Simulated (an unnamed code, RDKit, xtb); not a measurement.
# Isomers of C5H9FSi, a sample narrowed down, part 2 of 2

A sample of isomers of C5H9FSi is drawn. Aim: find which of them has the lowest free energy at 298.15 K, then its properties. The sample is small against all isomers, and the most stable one of this formula need not be in it.

xtb, the unnamed code and PySCF; isolated molecules.

## Step 10: c504a at MP2/def2-TZVPP

input.yaml

```yaml
basis:
  gaussian:
    orbitals: def2-TZVPP
crystal:
  periodic: [false, false, false]
  atoms:
    - {symbol: C, position_ang: [2.273994, 0.360422, -1.335212]}
    - {symbol: C, position_ang: [1.363762, 0.087136, -0.231842]}
    - {symbol: C, position_ang: [0.604441, -0.145552, 0.694752]}
    - {symbol: C, position_ang: [-1.987482, 0.714249, 2.089283]}
    - {symbol: C, position_ang: [-2.857723, 0.678040, 0.824014]}
    - {symbol: F, position_ang: [-1.114044, -1.992426, 1.922889]}
    - {symbol: Si, position_ang: [-0.534758, -0.470613, 2.085777]}
    - {symbol: H, position_ang: [1.799644, 0.137981, -2.305210]}
    - {symbol: H, position_ang: [3.187246, -0.252125, -1.257001]}
    - {symbol: H, position_ang: [2.578287, 1.420087, -1.344067]}
    - {symbol: H, position_ang: [0.210423, -0.428114, 3.371636]}
    - {symbol: H, position_ang: [-2.594078, 0.484741, 2.984417]}
    - {symbol: H, position_ang: [-1.581445, 1.729402, 2.255161]}
    - {symbol: H, position_ang: [-3.287973, -0.323437, 0.663939]}
    - {symbol: H, position_ang: [-2.272324, 0.931937, -0.074419]}
    - {symbol: H, position_ang: [-3.694207, 1.392572, 0.889064]}
correlation:
  method: mp2
  frozen_orbitals: {H: 0, C: 1, Si: 5, F: 1}
```

Command:

```
$ dft run input.yaml --threads 4 --pin off --max-ram 7830MiB --events-out events.jsonl --progress --plain --runs-dir runs
```

Output:

```text
Warning: RAYON_NUM_THREADS=4 ignored (pool sized by the plan → 4); use --threads N
Functional definition: HF
  name "HF"
  exchange = exact_x
  correlation = 0
2086 factors; integrals over basis functions are off by at most 1.1e-3 eV
mean field evaluation 1: about -15861.9423 eV, gradient 4.6e1 eV
mean field evaluation 2: about -15862.3055 eV, gradient 4.6e1 eV
mean field evaluation 4: about -15867.4612 eV, gradient 5.1e0 eV
mean field evaluation 8: about -15867.5469 eV, gradient 2.7e-1 eV
mean field -15867.54716282 eV, -583.1216028238 hartree, gradient 7.2e-6 eV, S^2 0.000000; 0 other end points of the search recorded, 0 dependent functions left out
11 core orbitals not correlated: weight in the atoms' cores, before any rotation towards them, 1.000 or more for the frozen orbitals, at most 0.000 for the correlated occupied ones
reference -15867.54716282 eV, -583.1216028238 hartree; 20, 20 occupied and 323, 323 virtual orbitals, 2086 factors
second order -32.46398977 eV of doubles, -0.00000000 eV of singles
Total energy: -15900.01115259 eV, -584.3146324429 hartree
```

It took 11 s on 4 threads of Arm Neoverse V2, shared host; peak memory 1.2 GiB.

## Step 11: c480b at CCSD(T)/def2-SVP

input.yaml

```yaml
crystal:
  periodic: [false, false, false]
  atoms:
    - {symbol: C, position_ang: [-0.761112, 1.526384, 0.207809]}
    - {symbol: C, position_ang: [-1.051589, 0.302247, -0.257244]}
    - {symbol: C, position_ang: [-2.220989, -0.648854, -0.034192]}
    - {symbol: C, position_ang: [-1.546169, -1.666057, -1.002224]}
    - {symbol: C, position_ang: [-0.362249, -0.675178, -1.203488]}
    - {symbol: F, position_ang: [1.669945, 1.616129, -1.258173]}
    - {symbol: Si, position_ang: [0.757518, 2.497656, -0.223847]}
    - {symbol: H, position_ang: [0.426897, 3.783977, -0.901602]}
    - {symbol: H, position_ang: [1.594895, 2.791135, 0.974493]}
    - {symbol: H, position_ang: [-1.482619, 1.986973, 0.898966]}
    - {symbol: H, position_ang: [-3.196918, -0.255134, -0.364607]}
    - {symbol: H, position_ang: [-2.333575, -0.991962, 1.008077]}
    - {symbol: H, position_ang: [-2.123583, -1.878776, -1.913638]}
    - {symbol: H, position_ang: [-1.268550, -2.623463, -0.537895]}
    - {symbol: H, position_ang: [-0.224134, -0.297816, -2.229356]}
    - {symbol: H, position_ang: [0.620385, -1.030651, -0.854000]}
basis:
  gaussian: {orbitals: def2-SVP}
correlation: {method: ccsd_t, frozen_orbitals: {H: 0, C: 1, Si: 5, F: 1}}
```

Command:

```
$ dft run input.yaml --threads 4 --pin off --max-ram 7830MiB --events-out events.jsonl --progress --plain --runs-dir runs
```

Output, shortened:

```text
Warning: RAYON_NUM_THREADS=4 ignored (pool sized by the plan → 4); use --threads N
[... 2 set-up lines as earlier in the session ...]
[...]
1487 factors; integrals over basis functions are off by at most 1.4e-3 eV
[...]
mean field -15854.79284939 eV, -582.6528904505 hartree, gradient 1.5e-6 eV, S^2 0.000000; 0 other end points of the search recorded, 0 dependent functions left out
11 core orbitals not correlated: weight in the atoms' cores, before any rotation towards them, 1.000 or more for the frozen orbitals, at most 0.000 for the correlated occupied ones
reference -15854.79284939 eV, -582.6528904505 hartree; 20, 20 occupied and 116, 116 virtual orbitals, 1487 factors
second order -26.07089423 eV of doubles, -0.00000000 eV of singles
cycle   1  -27.07360548 eV  change    -1.0e0 eV  update   1.1e-1
[...]
cycle   9  -27.94163048 eV  change   -1.5e-5 eV  update   2.7e-5
perturbative correction -0.87642647 eV, -0.0322080787 hartree
Total energy: -15883.61090633 eV, -583.7119345096 hartree
```

Wall time 29 s (4 threads of Arm Neoverse V2, shared host); peak memory 1.3 GiB.

## Step 12: The ranking

Energies in kcal/mol from c504a; G adds the thermal terms to the CCSD(T)/def2-SVP + MP2/def2-TZVPP - MP2/def2-SVP energy. The columns left of the relaxed level are at the tight-binding geometries.

```csv
label,SMILES,spin,GFN2-xTB,HF/STO-3G,r2SCAN-D4/def2-SVP,B3LYP/def2-SVP,HF/def2-SVP,MP2/def2-SVP,CCSD(T)/def2-SVP + MP2/def2-TZVPP - MP2/def2-SVP,G,share at equilibrium,T1
c504a,CC#C[Si@H](F)CC,singlet,0.0,0.0,0.0,0.0,0.0,0.0,0.0,0.0,100.0 %,0.011
c480b,F[SiH2]C=C1CCC1,singlet,-18.7,3.1,7.6,9.0,11.7,11.1,11.8,13.9,< 0.1 %,0.011
c251b,F[C@@H]1C=C([SiH3])CC1,singlet,7.4,-6.1,28.5,31.8,34.7,34.7,37.6,38.6,< 0.1 %,0.010
```

Lowest found: c504a, `CC#C[Si@H](F)CC`, a singlet. Bond lengths: C1–C2 1.456 Å, C2–C3 1.220 Å, C4–C5 1.536 Å, C3–Si7 1.827 Å, C4–Si7 1.875 Å, F6–Si7 1.636 Å, C1–H8 1.102 Å, C1–H9 1.102 Å, C1–H10 1.103 Å, Si7–H11 1.487 Å, C4–H12 1.105 Å, C4–H13 1.106 Å, C5–H14 1.102 Å, C5–H15 1.102 Å, C5–H16 1.102 Å. Some angles: C1–C2–C3 179.7°, C2–C3–Si7 179.3°, C5–C4–Si7 115.0°, C3–Si7–C4 111.8°, C3–Si7–F6 108.1°, C4–Si7–F6 108.3°, C2–C1–H8 111.1°, C2–C1–H9 111.1°, C2–C1–H10 111.0°, C4–C5–H14 111.2°.

```xyz
16

C     2.2740    0.3604   -1.3352
C     1.3638    0.0871   -0.2318
C     0.6044   -0.1456    0.6948
C    -1.9875    0.7142    2.0893
C    -2.8577    0.6780    0.8240
F    -1.1140   -1.9924    1.9229
Si   -0.5348   -0.4706    2.0858
H     1.7996    0.1380   -2.3052
H     3.1872   -0.2521   -1.2570
H     2.5783    1.4201   -1.3441
H     0.2104   -0.4281    3.3716
H    -2.5941    0.4847    2.9844
H    -1.5814    1.7294    2.2552
H    -3.2880   -0.3234    0.6639
H    -2.2723    0.9319   -0.0744
H    -3.6942    1.3926    0.8891
```

## Step 13: Results

This closing draws on all 2 parts.

```
                                 quantity                                                                     value
                   lowest structure found                                                  CC#C[Si@H](F)CC, singlet
                            next finalist                       F[SiH2]C=C1CCC1, singlet, 13.9 kcal/mol higher in G
share at equilibrium, among the finalists                                                                   100.0 %
                                   funnel  27 starts, 26 minima at GFN2-xTB, 10 screening runs, 3 relaxed, 3 ranked
```

**Reading.** The search ends on `CC#C[Si@H](F)CC`. The margin of 13.9 kcal/mol over the next finalist is beyond the usual error of the last level; it says nothing of structures that weren't ranked. r2SCAN-D4/def2-SVP, B3LYP/def2-SVP, HF/def2-SVP and MP2/def2-SVP already put its bonding pattern lowest among the structures in one piece; GFN2-xTB favours the singlet F[SiH2]C=C1CCC1 (c480a, not a finalist); HF/STO-3G favours the singlet FC1=CC[C@H]([SiH3])C1 (c226a, not a finalist). The search is not exhaustive (a finite list of starts, one conformer a finalist), so a lower isomer can't be ruled out. Only 14 drawn patterns were tried, so whole families of isomers are missing, and the result ranks this sample alone.
